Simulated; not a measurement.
# ZnPtCl6 (element-swapped structure): how the settings move a single-point run

Question: which choices in the input matter for ZnPtCl6 (element-swapped structure)?

Computed with an electronic-structure code (reference: DFT PBE, plane waves, PAW, scalar-relativistic, no spin polarisation, unless a step's input says otherwise).

## (1) The structure to begin with

It takes space group R-3 (No. 148, trigonal). Conventional cell: a = 6.212 Å, b = 6.212 Å, c = 17.747 Å, α = 90.00°, β = 90.00°, γ = 120.00°. Cl (site symmetry 1) is surrounded by 1 Pt at 2.31 Å and 1 Zn at 2.68 Å. Around Zn (site symmetry -3) lie 6 Cl at 2.68 Å. Pt (site symmetry -3) is surrounded by 6 Cl at 2.31 Å.

Structure file:

```
CELL_PARAMETERS angstrom
6.21151 0.00000 0.00000
-3.10575 5.37932 0.00000
-3.10575 1.79311 5.91577
ATOMIC_POSITIONS crystal
Cl 0.24800 0.08500 0.78700
Cl 0.91500 0.37600 0.78700
Cl 0.62400 0.75200 0.78700
Cl 0.75200 0.91500 0.21300
Cl 0.08500 0.62400 0.21300
Cl 0.37600 0.24800 0.21300
Zn 0.50000 0.50000 0.50000
Pt 0.00000 0.00000 0.00000
```

## (2) Reference

File input.yaml:

```yaml
crystal:
  lattice:
    - [6.211505, 0.0, 0.0]
    - [-3.105752, 5.379323, 0.0]
    - [-3.105752, 1.793108, 5.915773]
  atoms:
    - { symbol: Cl, position: [0.248, 0.085, 0.787] }
    - { symbol: Cl, position: [0.915, 0.376, 0.787] }
    - { symbol: Cl, position: [0.624, 0.752, 0.787] }
    - { symbol: Cl, position: [0.752, 0.915, 0.213] }
    - { symbol: Cl, position: [0.085, 0.624, 0.213] }
    - { symbol: Cl, position: [0.376, 0.248, 0.213] }
    - { symbol: Zn, position: [0.5, 0.5, 0.5] }
    - { symbol: Pt, position: [0.0, 0.0, 0.0] }
  symmetry: { tolerance: 0.0003 }
kpoints:
  mp_grid: { grid: [4, 4, 4], shift: [0, 0, 0] }
magnetization:
  spin_polarized: false
scf:
  occupations: { method: fermi_dirac }
hamiltonian:
  pseudopotentials: { kind: paw }
  xc: pbe
basis:
  ecutwfc: 420
output:
  forces: true
  stress: true
  eigenvalues: true
```

The run is started by

```console
> dft run input.yaml --threads 1 --pin off --max-ram 2560MiB --backend cpu --events-out ev --progress --plain --runs-dir out
```

Output (excerpt; [...] marks lines left out):

```text
Warning: crystal.lattice misses the space group found at crystal.symmetry.tolerance 3.0e-4 in a digit that the deck types, which is why this is a warning: making the lattice exact moves one of its numbers by a whole unit of that number's last typed decimal, or more. The operation that it [...]
Warning: RAYON_NUM_THREADS=1 ignored (pool sized by the plan → 1); use --threads N
[...]
Pseudopotentials: kind: paw
Pseudopotential: Cl, paw, valence charge 7, recommended cutoff 420 eV (normal), Cl.paw
Pseudopotential: Zn, paw, valence charge 12, recommended cutoff 420 eV (normal), Zn.paw
Pseudopotential: Pt, paw, valence charge 18, recommended cutoff 420 eV (normal), Pt.paw
Functional definition: PBE
[...]
Crystal: 8 atoms, lattice volume = 197.668 Å³
[...]
SCF converged after 8 iterations
Free energy (F): -22323.121738 eV
[...]
E sigma→0 (E₀):  -22323.120807 eV
Entropy (-TS):   -0.001861 eV (-0.233 meV/atom)
Fermi energy:    3.734421 eV
[...]
--- Forces (eV/Å), atoms counted from 1 ---
  atom   1  Cl     0.58661807     0.14086052    -0.86807441
  atom   2  Cl    -0.41529789     0.43759588    -0.86807439
  atom   3  Cl    -0.17132026    -0.57845647    -0.86807437
  atom   4  Cl    -0.58661807    -0.14086052     0.86807441
  atom   5  Cl     0.41529789    -0.43759588     0.86807439
  atom   6  Cl     0.17132026     0.57845647     0.86807437
  atom   7  Zn     0.00000000    -0.00000000     0.00000000
  atom   8  Pt    -0.00000000     0.00000000     0.00000000
[...]
--- Stress (GPa, compression-positive) ---
        0.443726       0.000002      -0.000000
       -0.000002       0.443726      -0.000000
       -0.000000      -0.000000      -0.973251
  P = ⅓ Tr σ = -0.0286 GPa (-0.286 kbar)
--- Band table (eV; the first three rows and the last of 14) ---
[...]
```

Run time: 4.4 s. Hardware: 1 thread of an x86-64 CPU, shared host; peak memory 0.51 GiB.

## (3) Changed: eigensolver.kind davidson, xc pbesol, dispersion d3bj

Edit input.yaml of step 2 so:

```diff
@@ -21,5 +21,7 @@
   occupations: { method: fermi_dirac }
+  eigensolver: { kind: davidson }
 hamiltonian:
   pseudopotentials: { kind: paw }
-  xc: pbe
+  xc: pbesol
+  dispersion: d3bj
 basis:
@@ -30 +32,5 @@
   eigenvalues: true
+  write_density: true
+  write_potential: true
+  elf: true
+  volumetric_format: npy
```

The run is started by

```console
> dft run input.yaml --threads 1 --pin off --max-ram 2560MiB --backend cpu --events-out ev --progress --plain --runs-dir out
```

Output:

```text
Warning: crystal.lattice misses the space group found at crystal.symmetry.tolerance 3.0e-4 in a digit that the deck types, which is why this is a warning: making the lattice exact moves one of its numbers by a whole unit of that number's last typed decimal, or more. The operation that it misses by the most changes a squared length by the fraction 6.53e-7. The run uses the lattice that is a stretch of the typed one, with no rotation, onto the one that keeps every operation to a double's rounding (on a very oblique basis the stretch itself rounds by more); the deck's lattice vector that moved farthest moved by 1.13e-6 Å. To run the lattice as typed, set crystal.symmetry.tolerance under 6.53e-7, the least fraction by which an operation that the lattice misses changes a squared length (the same key also sets how far an atom may lie from its image, so lowering it can lose operations that the atoms keep only within it), or set crystal.symmetry.detect: false (a key that needs symmetry detection or time reversal refuses this as the deck is read). crystal.lattice made exact, in Å and degrees: [[6.211506082108044, -2.8867513685965744e-7, -1.749984373932627e-7], [-3.105752791054024, 5.379322207204683, -6.405386120978343e-8], [-3.105752791054012, 1.7931076652932552, 5.915773036981539]]. Pasted over the deck's crystal.lattice, beside positions in fractional coordinates, it runs the same cell (given as lengths and angles, that cell in the form's own orientation, a rigid turn of the misfit's size from the one run here, for which a checkpoint.post_process_only pass over this run's state can be refused: where this run relaxes nothing, give such a pass this deck's own crystal.lattice, as typed; behind a relaxation, as crystal.lattice, the state's own cell, identity.cell in its checkpoint.json), and a matrix so pasted ends this notice, except on a very skew basis of the lattice, where the rounding of the pasted numbers themselves can read as a misfit: the cell is then moved again, and that move is told again. The lattice as run is in this notice's lattice.as_run_ang field (Run.prep()["deck_notices"] in Python, the deck_notice line of an events file, deck_notices of dft run --dry-run=json, or deck_notices in record.json in the deck's checkpoint.write directory).
Warning: RAYON_NUM_THREADS=1 ignored (pool sized by the plan → 1); use --threads N
Engine: dft, x86_64-unknown-linux-gnu
[... 4 set-up lines as earlier in the session ...]
Functional definition: PBEsol
  exchange = pbesol_x
  correlation = pbesol_c
Crystal: 8 atoms, lattice volume = 197.668 Å³
Basis set: ecut = 420 eV, 3889 PW (Γ), exchange–correlation on 90×90×96 points (8 copies of the dense FFT grid, shifted against one another)
Bands: 44, of which v1, the nominal top of the filled ones, is band 36 counted from 1 (35 counted from 0)
Symmetry: 6 space group operations
Space group: R-3 (ITA 148), of the structure as read, at distance tolerance 1.7e-3 Å
k-points: 14 of 64
Non-local potential: Cl, projectors of the file, l = 0: 2, l = 1: 2, l = 2: 2
Non-local potential: Zn, projectors of the file, l = 0: 2, l = 1: 2, l = 2: 3, l = 3: 1
Non-local potential: Pt, projectors of the file, l = 0: 3, l = 1: 2, l = 2: 2, l = 3: 1
PAW form: soft (Blöchl's): semilocal exchange-correlation on the pseudo side does not see the compensation charge
PAW frozen core: Cl, regenerated for the run's functional, and the local potential with it (the file was generated under x = pbe(κ = 0.804, μ = 0.2195149727645171), c = pbe(β = 0.06672455060314922))
PAW frozen core: Zn, regenerated for the run's functional, and the local potential with it (the file was generated under x = pbe(κ = 0.804, μ = 0.2195149727645171), c = pbe(β = 0.06672455060314922))
PAW frozen core: Pt, regenerated for the run's functional, and the local potential with it (the file was generated under x = pbe(κ = 0.804, μ = 0.2195149727645171), c = pbe(β = 0.06672455060314922))
PAW one-centre angular grid: Cl, 110 points (default); XC on 64 Gauss nodes
PAW one-centre angular grid: Zn, 590 points (default); XC on 64 Gauss nodes
PAW one-centre angular grid: Pt, 590 points (default); XC on 64 Gauss nodes
Initial density: superposition of atomic densities (neutral atoms: chi_scale 0, normalization atom), corrected by the library's trained network
Initial wavefunctions: pseudopotential atomic-orbital guess
Functional: x = pbesol(κ = 0.804, μ = 0.12345679012345678), c = pbesol(β = 0.046)
SCF iter   1: F=—  HF=-22035.036240 eV  |F-HF|=—  |Δ(HF+E_count)|=         —  Δρ=5.60e-3  dr2=7.23e-2  ethr=1.77e-3  ⟨swp⟩=13.7  Hψ=2841  notcnv=1
preconditioner: auto → Resta (q_TF=auto, 2.306 Å⁻¹)  ε∞=5.0  [insulator: Δε(μ)=1.156 eV  Ē_g=10.594 eV  σ=0.100 eV  W_gap=0.99  n_scr=46 (ndim 8)  ℏωp=21.1 eV  f_vac=0.094  D(μ)=0.03/eV (n_scr^D=0)  ε∞_Penn≈5.0]
SCF iter   2: F=—  HF=-22035.021589 eV  |F-HF|=—  |Δ(HF+E_count)|=   1.47e-2  Δρ=2.42e-3  dr2=1.01e-2  ethr=1.00e-4  ⟨swp⟩=3.6  Hψ=1441  notcnv=0  defer=1
SCF iter   3: F=—  HF=-22035.019999 eV  |F-HF|=—  |Δ(HF+E_count)|=   1.59e-3  Δρ=9.42e-4  dr2=1.93e-3  ethr=1.40e-5  ⟨swp⟩=3.1  Hψ=1253  notcnv=0  defer=1
iter 4 solved again at ethr=1.60e-7 eV; its pass at ethr=2.69e-6 eV (dr2=1.15e-4 eV) is discarded
SCF iter   4: F=—  HF=-22035.020047 eV  |F-HF|=—  |Δ(HF+E_count)|=   4.83e-5  Δρ=2.88e-4  dr2=1.12e-4  ethr=1.60e-7  ⟨swp⟩=3.0  Hψ=2480  notcnv=0
SCF iter   5: F=—  HF=-22035.020169 eV  |F-HF|=—  |Δ(HF+E_count)|=   1.22e-4  Δρ=1.48e-4  dr2=3.07e-5  ethr=1.56e-7  ⟨swp⟩=4.0  Hψ=1490  notcnv=0
SCF iter   6: F=—  HF=-22035.020159 eV  |F-HF|=—  |Δ(HF+E_count)|=   9.19e-6  Δρ=4.30e-5  dr2=3.67e-6  ethr=4.27e-8  ⟨swp⟩=4.0  Hψ=1355  notcnv=0
SCF iter   7: F=—  HF=-22035.020164 eV  |F-HF|=—  |Δ(HF+E_count)|=   5.11e-6  Δρ=1.39e-5  dr2=4.50e-7  ethr=5.10e-9  ⟨swp⟩=3.0  Hψ=1489  notcnv=0
SCF iter   8: F=-22035.020165 eV  HF=-22035.020165 eV  |F-HF|=5.30e-8  |Δ(HF+E_count)|=   8.38e-7  Δρ=3.40e-6  dr2=3.43e-8  ethr=6.24e-10  ⟨swp⟩=3.0  Hψ=1455  notcnv=0
SCF 1 converged in 8 iterations: F = -22035.020165 eV  dr2 = 3.43e-8
  Residual-converged pass: ⟨swp⟩=6.9  Hψ=3176  notcnv=0  max |occ|·‖R‖ = 9.9e-9 eV (tolerance 1.0e-8 eV)  dr2=3.50e-8  dr2_onsite=4.43e-10  max |Δocc| = 2.0e-8
SCF converged after 8 iterations
Free energy (F): -22035.020165 eV
Harris-Foulkes:  -22035.020165 eV  (|F-HF|=5.30e-8)
Internal energy: -22035.017911 eV  (E = F + TS)
E sigma→0 (E₀):  -22035.019038 eV
Entropy (-TS):   -0.002254 eV (-0.282 meV/atom)
Fermi energy:    3.651894 eV
--- Per-component energies (eV) ---
  E_band       = -630.789135
  E_kinetic    = 1722.149347
  E_local      = -7243.554299  (includes V_loc(G=0)·N_el)
  E_nonlocal   = 996.558871
  E_hartree    = 2822.448391
  E_xc         = -1022.996577
  E_vxc        = -1071.549558  (∫ρ·V_xc dr)
  E_paw        = -14962.382385  (= ΣΔE_a)
  E_vpaw       = -679.290948  (= ΣTr[D̂ρ^β])
  E_aug_tail   = 0.000368  (compensation charges beyond the density's cutoff)
  E_ewald      = -4347.374884
  E_disp       = -1.421670  (pairwise vdW)
  E_core_change = 1.554929  (= ΣΔE_core)
  E_smearing   = -0.002254  (= −TS)
  E_closure    = -0.000000  (closes the sum)
  Σ components = -22035.020165   (vs F -22035.020165, Δ=0.00e0)
--- Forces (eV/Å), atoms counted from 1 ---
  atom   1  Cl     0.38977604     0.20077732    -0.70353251
  atom   2  Cl    -0.36876633     0.23716728    -0.70353249
  atom   3  Cl    -0.02100977    -0.43794466    -0.70353248
  atom   4  Cl    -0.38977604    -0.20077732     0.70353251
  atom   5  Cl     0.36876633    -0.23716728     0.70353249
  atom   6  Cl     0.02100977     0.43794466     0.70353248
  atom   7  Zn    -0.00000000    -0.00000000     0.00000000
  atom   8  Pt     0.00000000     0.00000000     0.00000000
  max |Σ_I F_I| component: 3.33e-16 eV/Å
--- Stress (GPa, compression-positive) ---
       -3.548230       0.000001      -0.000000
       -0.000001      -3.548230      -0.000000
       -0.000000      -0.000000      -4.888737
  P = ⅓ Tr σ = -3.9951 GPa (-39.951 kbar)
--- Band table (eV; the first three rows and the last of 14) ---
  k-point 0: bands = ["-95.9840", "-50.1543", "-50.1543", "-50.0787", "-11.8737", "-10.8645", "-10.8645", "-10.7462", "-10.7223", "-10.7223", "-3.1496", "-3.1496", "-2.9665", "-2.8867", "-2.8867", "-2.8447", "-1.9526", "-1.9526", "-1.3286", "-1.3286", "-1.2891", "-0.6927", "-0.6927", "-0.2090", "0.8183", "0.9709", "1.9502", "1.9502", "1.9645", "2.1008", "2.1008", "2.3022", "2.3709", "2.3709", "2.6745", "2.6745", "5.1621", "5.1621", "5.1809", "9.5575", "9.5575", "9.8243", "10.3785", "11.2373"]
  k-point 1: bands = ["-95.9839", "-50.1543", "-50.1543", "-50.0787", "-11.8216", "-10.8656", "-10.8656", "-10.8265", "-10.7218", "-10.7218", "-3.0901", "-3.0901", "-2.8804", "-2.8804", "-2.8690", "-2.6715", "-2.1440", "-2.1440", "-1.3606", "-1.3606", "-1.2811", "-0.6271", "-0.3864", "-0.3864", "0.8197", "1.2668", "1.6356", "1.8139", "1.8139", "2.0918", "2.0918", "2.3292", "2.3511", "2.3511", "2.6759", "2.6759", "4.9776", "4.9776", "5.5259", "9.3915", "10.0402", "10.0402", "10.7505", "11.0749"]
  k-point 2: bands = ["-95.9840", "-50.1543", "-50.1543", "-50.0787", "-11.7606", "-10.9153", "-10.8667", "-10.8667", "-10.7214", "-10.7214", "-3.0109", "-3.0109", "-2.8742", "-2.8742", "-2.8588", "-2.3334", "-2.3334", "-2.2972", "-1.3479", "-1.3479", "-1.2046", "-1.1659", "-0.1414", "-0.1414", "0.8736", "1.2622", "1.5496", "1.8447", "1.8447", "1.9040", "1.9040", "2.3388", "2.3419", "2.3419", "2.6696", "2.6696", "4.8112", "4.8112", "5.8532", "9.0108", "10.6860", "10.6860", "11.1313", "11.1467"]
  k-point 13: bands = ["-95.9839", "-50.1543", "-50.1543", "-50.0787", "-11.5955", "-11.0126", "-10.9377", "-10.8611", "-10.7973", "-10.6834", "-3.1216", "-3.0871", "-2.8794", "-2.8758", "-2.8703", "-2.6967", "-2.1899", "-2.0511", "-1.4276", "-1.2710", "-1.0657", "-0.8017", "-0.2046", "0.0156", "0.9661", "1.2632", "1.3444", "1.5350", "1.6056", "1.8722", "1.9752", "2.3041", "2.3286", "2.5680", "2.7941", "2.8426", "4.3976", "4.9871", "6.3467", "8.8707", "10.1588", "10.5562", "10.7348", "11.5115"]
```

It took 8.4 s on 1 thread of an x86-64 CPU, shared host; peak memory 0.5 GiB.

After a change of functional the difference of the totals has no physical meaning; the pressure goes from 0.0 to -4.0 GPa, the gap on the mesh goes from 1.21 to 1.17 eV and the largest force goes from 1.06 to 0.83 eV/Å. The dispersion term changed too.

## (4) Changing settings: symmetry.detect false, xc lda, tolerance left out

Edit input.yaml of step 2 so:

```diff
@@ -14,3 +14,3 @@
     - { symbol: Pt, position: [0.0, 0.0, 0.0] }
-  symmetry: { tolerance: 0.0003 }
+  symmetry: { detect: false }
 kpoints:
@@ -23,3 +23,3 @@
   pseudopotentials: { kind: paw }
-  xc: pbe
+  xc: lda
 basis:
@@ -30 +30,5 @@
   eigenvalues: true
+  write_density: true
+  write_potential: true
+  elf: true
+  volumetric_format: npy
```

The run is started by

```console
> dft run input.yaml --threads 1 --pin off --max-ram 2560MiB --backend cpu --events-out ev --progress --plain --runs-dir out
```

Output:

```text
Warning: RAYON_NUM_THREADS=1 ignored (pool sized by the plan → 1); use --threads N
[... 5 set-up lines as earlier in the session ...]
Functional definition: SPW92
  exchange = slater_x
  correlation = pw_c
Crystal: 8 atoms, lattice volume = 197.668 Å³
Basis set: ecut = 420 eV, 3889 PW (Γ)
Bands: 44, of which v1, the nominal top of the filled ones, is band 36 counted from 1 (35 counted from 0)
Symmetry: 1 space group operations
k-points: 36 of 64 (time reversal used)
[... 12 set-up lines as earlier in the session ...]
Functional: x = slater, c = lda
SCF iter   1: F=—  HF=-21759.416361 eV  |F-HF|=—  |Δ(HF+E_count)|=         —  Δρ=8.05e-3  dr2=1.32e-1  ethr=1.77e-3  ⟨swp⟩=7.5  Hψ=6748  notcnv=0  defer=11
preconditioner: auto → Resta (q_TF=auto, 2.306 Å⁻¹)  ε∞=5.1  [insulator: Δε(μ)=1.083 eV  Ē_g=10.476 eV  σ=0.100 eV  W_gap=0.99  n_scr=46 (ndim 8)  ℏωp=21.1 eV  f_vac=0.094  D(μ)=0.05/eV (n_scr^D=0)  ε∞_Penn≈5.1]
SCF iter   2: F=—  HF=-21759.384769 eV  |F-HF|=—  |Δ(HF+E_count)|=   3.16e-2  Δρ=3.91e-3  dr2=2.56e-2  ethr=1.83e-4  ⟨swp⟩=2.0  Hψ=2827  notcnv=0  defer=31
SCF iter   3: F=—  HF=-21759.379000 eV  |F-HF|=—  |Δ(HF+E_count)|=   5.77e-3  Δρ=1.66e-3  dr2=6.07e-3  ethr=3.55e-5  ⟨swp⟩=2.5  Hψ=2495  notcnv=0  defer=31
SCF iter   4: F=—  HF=-21759.377971 eV  |F-HF|=—  |Δ(HF+E_count)|=   1.03e-3  Δρ=3.95e-4  dr2=2.23e-4  ethr=8.43e-6  ⟨swp⟩=2.7  Hψ=2330  notcnv=0  defer=31
SCF iter   5: F=—  HF=-21759.378039 eV  |F-HF|=—  |Δ(HF+E_count)|=   6.79e-5  Δρ=1.26e-4  dr2=3.16e-5  ethr=3.10e-7  ⟨swp⟩=2.1  Hψ=1846  notcnv=0  defer=31
SCF iter   6: F=—  HF=-21759.378075 eV  |F-HF|=—  |Δ(HF+E_count)|=   3.58e-5  Δρ=8.45e-5  dr2=9.84e-6  ethr=4.39e-8  ⟨swp⟩=2.0  Hψ=2230  notcnv=0  defer=31
SCF iter   7: F=—  HF=-21759.378074 eV  |F-HF|=—  |Δ(HF+E_count)|=   1.62e-6  Δρ=3.43e-5  dr2=2.20e-6  ethr=1.37e-8  ⟨swp⟩=2.0  Hψ=1819  notcnv=0  defer=31
SCF iter   8: F=—  HF=-21759.378074 eV  |F-HF|=—  |Δ(HF+E_count)|=   2.55e-7  Δρ=9.28e-6  dr2=1.97e-7  ethr=3.05e-9  ⟨swp⟩=2.9  Hψ=2455  notcnv=0  defer=31
SCF iter   9: F=-21759.378074 eV  HF=-21759.378074 eV  |F-HF|=5.17e-10  |Δ(HF+E_count)|=   2.78e-8  Δρ=1.13e-6  dr2=7.82e-9  ethr=1.39e-10  ⟨swp⟩=14.8  Hψ=10826  notcnv=0
SCF 1 converged in 9 iterations: F = -21759.378074 eV  dr2 = 7.82e-9
SCF converged after 9 iterations
Free energy (F): -21759.378074 eV
Harris-Foulkes:  -21759.378074 eV  (|F-HF|=5.17e-10)
Internal energy: -21759.375117 eV  (E = F + TS)
E sigma→0 (E₀):  -21759.376595 eV
Entropy (-TS):   -0.002957 eV (-0.370 meV/atom)
Fermi energy:    3.443882 eV
--- Per-component energies (eV) ---
  E_band       = -645.025659
  E_kinetic    = 1723.047029
  E_local      = -7257.623193  (includes V_loc(G=0)·N_el)
  E_nonlocal   = 1008.821673
  E_hartree    = 2821.396564
  E_xc         = -1021.843726
  E_vxc        = -1072.737972  (∫ρ·V_xc dr)
  E_paw        = -14688.962924  (= ΣΔE_a)
  E_vpaw       = -689.329284  (= ΣTr[D̂ρ^β])
  E_aug_tail   = 0.000383  (compensation charges beyond the density's cutoff)
  E_ewald      = -4347.374884
  E_core_change = 3.163961  (= ΣΔE_core)
  E_smearing   = -0.002957  (= −TS)
  E_closure    = 0.000000  (closes the sum)
  Σ components = -21759.378074   (vs F -21759.378074, Δ=0.00e0)
--- Forces (eV/Å), atoms counted from 1 ---
  atom   1  Cl     0.29737601     0.24269874    -0.61433214
  atom   2  Cl    -0.35886844     0.13618121    -0.61432879
  atom   3  Cl     0.06149811    -0.37887904    -0.61432830
  atom   4  Cl    -0.29737789    -0.24269892     0.61433353
  atom   5  Cl     0.35886993    -0.13618196     0.61433023
  atom   6  Cl    -0.06149789     0.37887958     0.61432847
  atom   7  Zn    -0.00000009    -0.00000084     0.00000019
  atom   8  Pt    -0.00000028     0.00000030    -0.00000244
  max |Σ_I F_I| component: 9.33e-7 eV/Å
--- Stress (GPa, compression-positive) ---
       -4.389189      -0.000004      -0.000009
       -0.000005      -4.389219      -0.000003
       -0.000009      -0.000003      -5.687215
  P = ⅓ Tr σ = -4.8219 GPa (-48.219 kbar)
--- Band table (eV; the first three rows and the last of 36) ---
  k-point 0: bands = ["-96.2646", "-50.3734", "-50.3734", "-50.2963", "-12.0198", "-10.9979", "-10.9979", "-10.8773", "-10.8520", "-10.8519", "-3.4051", "-3.4051", "-3.1912", "-3.1549", "-3.1549", "-3.1023", "-2.1673", "-2.1673", "-1.5280", "-1.5280", "-1.4902", "-0.8905", "-0.8905", "-0.4031", "0.6165", "0.7584", "1.7631", "1.7748", "1.7748", "1.9108", "1.9108", "2.1275", "2.1992", "2.1992", "2.4967", "2.4967", "4.8786", "4.9385", "4.9385", "9.2644", "9.2644", "9.5188", "9.9391", "10.9614"]
  k-point 1: bands = ["-96.2646", "-50.3734", "-50.3734", "-50.2963", "-11.9669", "-10.9988", "-10.9988", "-10.9596", "-10.8518", "-10.8518", "-3.3492", "-3.3492", "-3.1491", "-3.1491", "-3.1380", "-2.8805", "-2.3541", "-2.3541", "-1.5582", "-1.5582", "-1.4822", "-0.8345", "-0.5842", "-0.5842", "0.6202", "1.0682", "1.4382", "1.6322", "1.6322", "1.9048", "1.9048", "2.1388", "2.1776", "2.1776", "2.4988", "2.4988", "4.7514", "4.7514", "5.2272", "9.0790", "9.7447", "9.7447", "10.3304", "10.7773"]
  k-point 2: bands = ["-96.2646", "-50.3734", "-50.3734", "-50.2963", "-11.9047", "-11.0505", "-10.9997", "-10.9997", "-10.8516", "-10.8516", "-3.2770", "-3.2770", "-3.1432", "-3.1432", "-3.1302", "-2.5359", "-2.5359", "-2.4932", "-1.5441", "-1.5441", "-1.4007", "-1.3911", "-0.3384", "-0.3384", "0.6772", "1.0569", "1.3624", "1.6618", "1.6618", "1.7164", "1.7164", "2.1445", "2.1682", "2.1682", "2.4900", "2.4900", "4.5829", "4.5830", "5.5508", "8.7126", "10.3843", "10.3843", "10.7626", "10.7866"]
  k-point 35: bands = ["-96.2646", "-50.3734", "-50.3734", "-50.2963", "-11.7442", "-11.2046", "-11.0280", "-10.9913", "-10.9273", "-10.7929", "-3.2704", "-3.2461", "-3.1477", "-3.1400", "-3.1232", "-2.6396", "-2.5673", "-2.5373", "-1.7778", "-1.6604", "-1.3712", "-1.2034", "-0.3123", "0.0280", "0.6303", "1.2439", "1.5303", "1.6562", "1.6912", "1.7148", "1.7412", "2.0080", "2.0693", "2.1526", "2.4536", "2.8140", "4.4811", "4.7053", "5.3064", "8.3415", "9.9032", "10.6565", "10.8351", "11.3337"]
```

It took 25 s on 1 thread of an x86-64 CPU, shared host; peak memory 0.55 GiB.

A change of functional puts the total energy on another scale; the pressure goes from 0.0 to -4.8 GPa, the gap on the mesh goes from 1.21 to 1.11 eV and the largest force goes from 1.06 to 0.72 eV/Å. At this fixed cell a lower pressure means that this functional prefers a smaller volume than the reference.

(Continued in part 2 of 2.)
